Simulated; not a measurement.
A first try at a test of scalar relativity of NSe, using the Python package of the program (0.2.0).

`x2c_nse.py`:
```python
# -*- coding: utf-8 -*-
"""NSe with and without the spin-free two-component Hamiltonian."""

import dft as az
import numpy as np

XC = "hf"

nse = (
    az.Crystal.molecule()
    .atom("Se", [0.0, 0.0, 0.0])
    .atom("N", [0.0, 0.0, 1.77])
)

setup = nse
setup = setup.functional(XC)
setup = setup.spin("collinear", total=1)
setup = setup.forces()
# a set contracted for a scalar-relativistic Hamiltonian goes with the relativistic run
sets = {"none": "cc-pVTZ", "scalar": "cc-pVTZ-DK"}
found = {kind: setup.basis(gaussian=basis).pseudopotentials(relativity=kind).run().report for kind, basis in sets.items()}
for kind, each in found.items():
    dipole = 4.803205 * np.linalg.norm(each["charge_distribution"]["dipole_moment_e_ang"])
    print(f"{kind:7s} E = {each['free_energy_ev']:.4f} eV  dipole {dipole:.3f} D  largest force component {np.abs(each['forces_ev_ang']).max():.4f} eV/A")
print(f"relativity lowers the total energy by {found['none']['free_energy_ev'] - found['scalar']['free_energy_ev']:.3f} eV")
```

```console
$ python x2c_nse.py
Traceback (most recent call last):
  File "x2c_nse.py", line 16, in <module>
    setup = setup.functional(XC)
            ^^^^^^^^^^^^^^^^
AttributeError: 'Crystal' object has no attribute 'functional'
```

Why does it end like this?

The fault: settings are called on the crystal, without .calculation(). The correction:

```diff
--- before
+++ after
@@ -14,3 +14,3 @@
 
-setup = nse
+setup = nse.calculation()
 setup = setup.functional(XC)
```

The mended script runs so:

```console
$ python x2c_nse.py
none    E = -66784.6528 eV  dipole 1.364 D  largest force component 0.6437 eV/A
scalar  E = -67553.1018 eV  dipole 1.399 D  largest force component 0.6250 eV/A
relativity lowers the total energy by 768.449 eV
```

Notes:
- Total energies depend on the basis set; only differences at equal settings carry meaning.
- The geometry is a force-field or estimated start, not a minimum of this method. The basis set changes with the Hamiltonian (a set recontracted for scalar relativity), and most of the change in the total lies in the cores.
- The species is open-shell (spin multiplicity 2).
- The expectation value of S² is noticeably off S(S+1) in at least one run, so that state is spin-contaminated.
- The spin state was assumed, and another may lie lower.
- Run time: 4.2 s on 1 thread of Arm Neoverse V2, on a shared host, peak memory 0.2 GiB.
